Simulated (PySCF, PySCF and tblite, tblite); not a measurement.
# ethenyl 2-methylpropanoate (C₆H₁₀O₂): a path driven as rotation about a bond, and NMR exchange, part 2 of 2

PySCF and tblite. Atoms count from 0. Earlier steps stand in the parts before.

### 8 Shieldings, end: PBE0/pcSseg-1 in dimethylsulfoxide

What the job is given:

```
{"job": {"kind": "nmr", "xc": "PBE0", "basis": "pcSseg-1", "solvent": "dimethylsulfoxide", "pop": false}, "charge": 0, "multiplicity": 1}
C      3.230660    -0.448214     0.188987
C      2.040309    -0.068509    -0.240511
O      1.181322    -0.966227    -0.816748
C     -0.165326    -0.891089    -0.730617
O     -0.818682    -1.624922    -1.417349
C     -0.773409     0.107604     0.243192
C     -1.169422     1.362024    -0.544051
C     -2.001272    -0.523258     0.897567
H      3.929097     0.266320     0.581270
H      3.533260    -1.478958     0.146501
H      1.720446     0.966044    -0.221694
H     -0.043702     0.364250     1.017852
H     -1.892885     1.097700    -1.311634
H     -0.310053     1.821896    -1.028791
H     -1.620313     2.092674     0.123823
H     -1.713910    -1.377486     1.506167
H     -2.504280     0.203968     1.530065
H     -2.691146    -0.866402     0.131248
```

The log of the run:

```text
coarse grid: 14888 points
cycle   1  E = -384.3783771468  dE =  1.151e+00  |g| = 9.143e-01  |ddm| = 3.644e+00
cycle   2  E = -384.0847248318  dE =  2.937e-01  |g| = 1.561e+00  |ddm| = 1.546e+00
cycle   3  E = -384.5287508733  dE = -4.440e-01  |g| = 2.323e-01  |ddm| = 1.089e+00
cycle   4  E = -384.5386860445  dE = -9.935e-03  |g| = 7.076e-02  |ddm| = 1.891e-01
cycle   5  E = -384.5394187560  dE = -7.327e-04  |g| = 2.351e-02  |ddm| = 4.738e-02
cycle   6  E = -384.5395310499  dE = -1.123e-04  |g| = 5.138e-03  |ddm| = 1.806e-02
cycle   7  E = -384.5395363563  dE = -5.306e-06  |g| = 1.713e-03  |ddm| = 4.685e-03
final grid: 143384 points
cycle   8  E = -384.6102880665  dE = -2.987e-05  |g| = 1.514e-02  |ddm| = 3.114e-02
cycle   9  E = -384.6102288857  dE =  5.918e-05  |g| = 2.349e-02  |ddm| = 2.467e-02
cycle  10  E = -384.6103326406  dE = -1.038e-04  |g| = 2.142e-03  |ddm| = 1.521e-02
cycle  11  E = -384.6103335117  dE = -8.711e-07  |g| = 4.255e-04  |ddm| = 1.406e-03
cycle  12  E = -384.6103335376  dE = -2.592e-08  |g| = 2.055e-04  |ddm| = 4.007e-04
cycle  13  E = -384.6103335457  dE = -8.088e-09  |g| = 3.340e-05  |ddm| = 1.457e-04
cycle  14  E = -384.6103335459  dE = -2.282e-10  |g| = 9.706e-06  |ddm| = 3.037e-05
converged SCF energy = -384.6103335459

GIAO shielding tensors (ppm)
atom      isotropic    diamagn.    paramagn.     s11        s22        s33       span
  0 C       79.133     254.976    -175.843    -26.170     97.428    166.142    192.312
  1 C       34.343     256.623    -222.280    -78.600     73.130    108.499    187.099
  2 O       67.325     400.569    -333.243    -91.367    104.832    188.511    279.878
  3 C        2.420     251.351    -248.931   -101.540     44.388     64.412    165.952
  4 O      -76.828     402.586    -479.413   -355.286   -188.520    313.322    668.608
  5 C      151.091     252.773    -101.682    137.441    149.796    166.037     28.596
  6 C      165.942     247.957     -82.016    154.446    156.041    187.338     32.892
  7 C      165.604     246.212     -80.608    150.678    158.862    187.273     36.595
  8 H       26.435      29.118      -2.684     24.162     25.516     29.626      5.464
  9 H       26.352      30.204      -3.852     23.256     25.058     30.743      7.487
 10 H       24.360      32.716      -8.356     20.818     22.808     29.456      8.638
 11 H       28.901      35.034      -6.133     24.722     28.185     33.796      9.073
 12 H       30.633      30.662      -0.029     26.879     29.169     35.850      8.971
 13 H       30.187      30.891      -0.704     25.148     28.996     36.418     11.270
 14 H       30.371      30.239       0.132     26.363     27.672     37.079     10.716
 15 H       30.460      30.011       0.449     25.766     28.102     37.511     11.744
 16 H       30.614      29.543       1.071     26.316     28.381     37.145     10.828
 17 H       30.174      30.553      -0.379     26.522     28.843     35.157      8.635
```

It took 29 s on 1 thread of Arm Neoverse V1, shared host; peak memory 0.96 GiB.

This run: HOMO -7.48 eV, LUMO -0.40 eV; dipole 5.22 D.

### 9 Barriers, rates and exchange

What the job is given:

```
{"job": {"smiles": "C=COC(=O)C(C)C", "charge": 0, "mult": 1, "motion": "rotation", "what": "ester", "atoms": [3, 2], "drives": [{"terms": [["t", [4, 3, 2, 1], 0.5], ["t", [5, 3, 2, 1], 0.5]], "by": 180, "n": 12}], "study": "path", "level": {"kind": "nmr", "xc": "PBE0", "basis": "pcSseg-1", "solvent": "dimethylsulfoxide"}, "fields": [100, 400, 600], "first": 5, "seed": 104, "kind": "path"}, "charge": 0, "multiplicity": 1}
C      3.570061    -0.345371    -0.240835
C      2.338617    -0.541480    -0.671891
O      1.251972    -0.188503     0.093445
C      0.014991    -0.410326    -0.398022
O     -0.200724    -0.916078    -1.465306
C     -1.033022     0.104726     0.567178
C     -1.313983     1.566423     0.200325
C     -2.298842    -0.740615     0.473967
H      4.411648    -0.624736    -0.845307
H      3.764733     0.095290     0.720700
H      2.090359    -0.981290    -1.629792
H     -0.615288     0.063755     1.577136
H     -1.693437     1.629548    -0.817176
H     -0.406919     2.162196     0.273958
H     -2.058101     1.980944     0.876150
H     -2.102323    -1.761495     0.792459
H     -3.078286    -0.321536     1.105076
H     -2.650214    -0.765133    -0.554400
```

The log of the run:

```text
stationary points (kcal/mol above the start)
  n  kind          group   xTB      DFT    lowest mode
  0  minimum      C1       0.00     0.00      19.5
  1  saddle       C1      12.97    11.34    -127.2
  2  minimum      C1       7.34     5.24      34.5

GFN2-xTB energies: T/K, barrier G, reaction G (kcal/mol), k forward, k back (1/s)
 150.00    12.57     7.39   1.52e-06   8.86e+04
 200.00    12.65     7.43     0.0624   8.27e+06
 250.00    12.75     7.48       37.1   1.28e+08
 298.15    12.86     7.52   2.32e+03    7.6e+08
 350.00    12.99     7.57   5.63e+04   3.01e+09
 400.00    13.13     7.62    5.6e+05   8.15e+09
 500.00    13.43     7.71   1.41e+07   3.31e+10

PBE0/pcSseg-1 + D3(BJ), IEF-PCM dimethylsulfoxide energies: T/K, barrier G, reaction G (kcal/mol), k forward, k back (1/s)
 150.00    10.94     5.29   0.000356   1.84e+04
 200.00    11.02     5.34       3.74   2.54e+06
 250.00    11.12     5.38        981   4.99e+07
 298.15    11.23     5.43   3.62e+04   3.45e+08
 350.00    11.36     5.48   5.84e+05   1.54e+09
 400.00    11.50     5.52   4.33e+06   4.52e+09
 500.00    11.80     5.62   7.23e+07   2.07e+10
```

Hardware: 1 thread of Arm Neoverse V1, shared host.

Barriers by level (kcal/mol; entropies in cal/(mol K)). Zero-point and thermal terms come from xTB in every row. ΔG‡ leaves symmetry out; the rate counts one path; effective ΔG‡, where given, is the barrier that would give that rate by Eyring's equation alone:

```tsv
level	ΔE‡	with zero-point	ΔH‡	ΔS‡	ΔG‡ (298 K)	ΔE of reaction	k at 298 K (1/s)	effective ΔG‡
GFN2-xTB	12.97	12.48	12.10	-2.5	12.86	7.34	2.3e+03	12.86
PBE0/pcSseg-1 + D3(BJ), IEF-PCM dimethylsulfoxide	11.34	10.86	10.48	-2.5	11.23	5.24	3.6e+04	11.23
```

Sites that the driver pairs across this motion, and where their lines would merge (no couplings; faster rotations or exchange between molecules can average them sooner):

```tsv
nucleus	sites: shielding (ppm)	proton frequency (MHz)	spread (Hz)	coalescence (K)	lines at 298 K
¹⁷O	O4: -55.7; O4 (end): -76.8	600	1716	not given	–
¹³C	C0: 84.3; C0 (end): 79.1	600	786	not given	–
¹⁷O	O2: 74.7; O2 (end): 67.3	600	597	not given	–
¹³C	C5: 147.6; C5 (end): 151.1	600	531	not given	–
¹³C	C1: 37.7; C1 (end): 34.3	600	505	not given	–
¹H	H10: 23.76; H10 (end): 24.36	600	361	not given	–
¹³C	C7: 167.8; C7 (end): 165.6	600	332	not given	–
¹³C	C6: 164.5; C6 (end): 165.9	600	221	not given	–
```

A dash: the driver gave no coalescence for this row (it judged the minor form too scarce).

Rows that set an atom against itself at the end compare its shielding in the two forms.

Lines of quadrupolar nuclei are broad, so their coalescence could hardly be seen.

### 10 Summary of results

What follows sums up all 2 parts.

```
                                                   quantity                               value
barrier (PBE0/pcSseg-1 + D3(BJ), IEF-PCM dimethylsulfoxide)  ΔE‡ 11.3, ΔG‡(298 K) 11.2 kcal/mol
                                         barrier (GFN2-xTB)                   ΔE‡ 13.0 kcal/mol
                                              rate at 298 K                         3.6e+04 s⁻¹
                                            end of the path         5.2 kcal/mol from the start
```

DFT puts the top 11.3 kcal/mol above the start (xTB: 13.0); the rate from the DFT barrier is 3.6e+04 s⁻¹ at 298 K. An error of 1.4 kcal/mol changes that rate tenfold.
